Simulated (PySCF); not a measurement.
**[Ce(Cp)2]+: forces at shaken geometries**

How stiff is [Ce(Cp)2]+? Its atoms are displaced at random by several amounts. The species was built from a template and needn't be a known compound.

The runs use PySCF 2.14.0; PBE, Ce lcecp-1-SVP with ECP47, C def2-SVP, H def2-SVP; scalar-relativistic core potentials, no spin–orbit coupling.

2 further runs of the same task are left out: 2 for a known fault of the program.

## 1. The starting structure

21 atoms, charge 1, spin multiplicity 1.

Bond lengths: Ce1–C2 2.713 Å, Ce1–C3 2.719 Å, Ce1–C4 2.762 Å, Ce1–C5 2.767 Å, Ce1–C6 2.730 Å, Ce1–C12 2.774 Å, Ce1–C13 2.747 Å, Ce1–C14 2.708 Å, Ce1–C15 2.708 Å, Ce1–C16 2.754 Å, C2–C3 1.429 Å, C2–C6 1.428 Å, C2–H7 1.098 Å, C3–C4 1.431 Å, C3–H8 1.100 Å, C4–C5 1.425 Å, C4–H9 1.100 Å, C5–C6 1.431 Å and more. Angles: C2–Ce1–C3 30.5°, C2–Ce1–C4 50.0°, C2–Ce1–C5 49.9°, C2–Ce1–C6 30.4°, C2–Ce1–C12 129.2°, C2–Ce1–C13 108.3°, C2–Ce1–C14 80.6°, C2–Ce1–C15 82.3°, C2–Ce1–C16 111.2°, C3–Ce1–C4 30.3°, C3–Ce1–C5 49.8°, C3–Ce1–C6 50.2°, C3–Ce1–C12 135.8°, C3–Ce1–C13 106.3°, C3–Ce1–C14 88.7°, C3–Ce1–C15 103.8°, C3–Ce1–C16 134.0°, C4–Ce1–C5 29.9° and more.

Coordinates:

```xyz
21
C10H10Ce
Ce    0.0991   -0.8733    0.0005
C    -0.0008    1.2540    1.6812
C    -1.1657    0.4852    1.9876
C    -0.7414   -0.7226    2.6273
C     0.6813   -0.7077    2.7005
C     1.1413    0.5121    2.1096
H     0.0111    2.2605    1.2436
H    -2.2066    0.8039    1.8326
H    -1.4009   -1.5026    3.0358
H     1.3119   -1.4724    3.1771
H     2.1857    0.8528    2.0594
C    -0.0315   -0.9241   -2.7696
C    -1.1760   -0.1874   -2.3337
C    -0.7229    1.0299   -1.7418
C     0.7067    1.0470   -1.8104
C     1.1297   -0.1578   -2.4515
H    -0.0465   -1.8806   -3.3116
H    -2.2261   -0.4814   -2.4781
H    -1.3609    1.8399   -1.3627
H     1.3576    1.8746   -1.4959
H     2.1674   -0.4254   -2.6999
```

Formal oxidation states: Ce +3. Ligands: Cp is cyclopentadienyl. Each metal's 1 4f electrons lie in its core potential, so multiplicities, spins and levels count the valence alone. An earlier session relaxed this geometry at PBE, Ce lcecp-1-SVP with ECP47, C def2-SVP, H def2-SVP (singlet, point group C1).

Its energy there is -418.408787 Eh.

## 2. Atoms moved at random, σ = 0.06 Å

Input file run.py (the lines that set the calculation):

```python
mol = gto.M(atom='''
Ce     0.07496    -0.82011    -0.00380
C     -0.05331     1.28639     1.61846
C     -1.25930     0.48658     2.00863
C     -0.83375    -0.72045     2.59455
C      0.71782    -0.75540     2.64397
C      1.07505     0.50163     2.13321
H      0.08177     2.27208     1.23620
H     -2.14089     0.77699     1.85031
H     -1.38564    -1.51363     3.20802
H      1.25278    -1.49793     3.11387
H      2.22774     0.88429     2.06434
C     -0.08603    -1.02267    -2.75817
C     -1.18532    -0.15482    -2.38007
C     -0.60538     1.12837    -1.68643
C      0.63543     0.93004    -1.80433
C      1.10071    -0.14694    -2.42944
H     -0.00978    -1.83241    -3.32296
H     -2.19405    -0.52633    -2.46245
H     -1.32022     1.88555    -1.37843
H      1.44908     1.85822    -1.52473
H      2.17093    -0.39528    -2.72074''',
    basis={'Ce': 'lcecp-1-SVP', 'C': 'def2-SVP', 'H': 'def2-SVP'},
    ecp={'Ce': 'lcecp-1-SVP'},
    charge=1, spin=0)
mf = dft.RKS(mol, xc='PBE')
mf.grids.atom_grid = (50, 194)  # f atoms: unpruned, at least (60, 302)
mf = mf.density_fit()  # fitting sets: Ce AutoAux, C def2-universal-JKFIT, H def2-universal-JKFIT
mf.conv_tol = 1e-08; mf.max_cycle = 55
mf.kernel(dm0)  # dm0: the density of the relaxed state
```

Command:

```console
> OMP_NUM_THREADS=4 python run.py
```

## 3. Atoms moved at random, σ = 0.06 Å

Input file run.py (the lines that set the calculation):

```python
mol = gto.M(atom='''
Ce     0.16766    -0.80187     0.08801
C      0.03212     1.40092     1.74682
C     -1.17734     0.51597     1.97509
C     -0.74042    -0.84665     2.59097
C      0.78112    -0.71894     2.64355
C      1.05487     0.53205     2.13427
H     -0.14832     2.34757     1.34746
H     -2.22980     0.82480     1.83455
H     -1.41799    -1.59205     2.97235
H      1.33114    -1.43267     3.17804
H      2.09602     0.78584     1.95278
C     -0.10933    -0.91148    -2.87676
C     -1.22952    -0.22445    -2.34176
C     -0.64184     0.90204    -1.72160
C      0.79557     1.04531    -1.77652
C      1.13758    -0.12959    -2.50629
H     -0.11125    -1.91193    -3.21830
H     -2.22673    -0.43991    -2.48249
H     -1.23684     1.75115    -1.32792
H      1.38899     1.85746    -1.55290
H      2.19690    -0.32944    -2.65935''',
    basis={'Ce': 'lcecp-1-SVP', 'C': 'def2-SVP', 'H': 'def2-SVP'},
    ecp={'Ce': 'lcecp-1-SVP'},
    charge=1, spin=0)
mf = dft.RKS(mol, xc='PBE')
mf.grids.atom_grid = (50, 194)  # f atoms: unpruned, at least (60, 302)
mf = mf.density_fit()  # fitting sets: Ce AutoAux, C def2-universal-JKFIT, H def2-universal-JKFIT
mf.conv_tol = 1e-08; mf.max_cycle = 55
mf.kernel(dm0)  # dm0: the density of the relaxed state
```

## 4. Atoms moved at random, σ = 0.1 Å

Input file run.py (the lines that set the calculation):

```python
mol = gto.M(atom='''
Ce     0.09294    -0.84601     0.09075
C     -0.00016     1.25722     1.72005
C     -1.24616     0.55969     1.92935
C     -0.69448    -0.81467     2.65231
C      0.66955    -0.66316     2.69907
C      1.03874     0.56994     1.97604
H      0.04617     2.35512     1.07803
H     -2.26180     0.78496     1.82683
H     -1.36320    -1.53279     3.00491
H      1.33939    -1.39372     3.11325
H      2.27225     0.87903     2.01281
C     -0.11466    -0.88819    -2.53360
C     -1.14055    -0.18885    -2.22504
C     -0.54759     1.08806    -1.66740
C      0.65521     1.06706    -1.70423
C      1.00833    -0.40267    -2.47561
H     -0.01669    -1.93186    -3.30546
H     -2.23573    -0.46120    -2.53282
H     -1.34700     1.74567    -1.34640
H      1.36226     1.79152    -1.54040
H      2.19574    -0.35099    -2.77244''',
    basis={'Ce': 'lcecp-1-SVP', 'C': 'def2-SVP', 'H': 'def2-SVP'},
    ecp={'Ce': 'lcecp-1-SVP'},
    charge=1, spin=0)
mf = dft.RKS(mol, xc='PBE')
mf.grids.atom_grid = (50, 194)  # f atoms: unpruned, at least (60, 302)
mf = mf.density_fit()  # fitting sets: Ce AutoAux, C def2-universal-JKFIT, H def2-universal-JKFIT
mf.conv_tol = 1e-08; mf.max_cycle = 55
mf.kernel(dm0)  # dm0: the density of the relaxed state
```

Q: Predict the outcome of this session. Wanted: for each run, σ; energy rise; harmonic estimate −½ F·u; largest force component.

The runs gave:

| σ (Å) | energy rise (eV) | harmonic estimate −½ F·u (eV) | largest force component (eV/Å) |
| --- | --- | --- | --- |
| 0.06 | 3.785 | 3.793 | 11.17 |
| 0.06 | 2.311 | 2.209 | 5.94 |
| 0.1 | 7.622 | 7.586 | 15.89 |

Every displacement raises the energy. For a harmonic well the rise equals −½ F·u; the two differ by at most 4 % here (a move with σ = 0.06 Å), from anharmonicity, the grid and the small forces left at the relaxed point. These are double-zeta-type bases without diffuse functions. Spin–orbit coupling is left out.

Run times: 4 timed runs behind this (inputs of 21 atoms) took 35 s to 7.5 min of wall time each, on 4 threads of Intel Xeon. The hosts were shared with other jobs, which can slow a run.
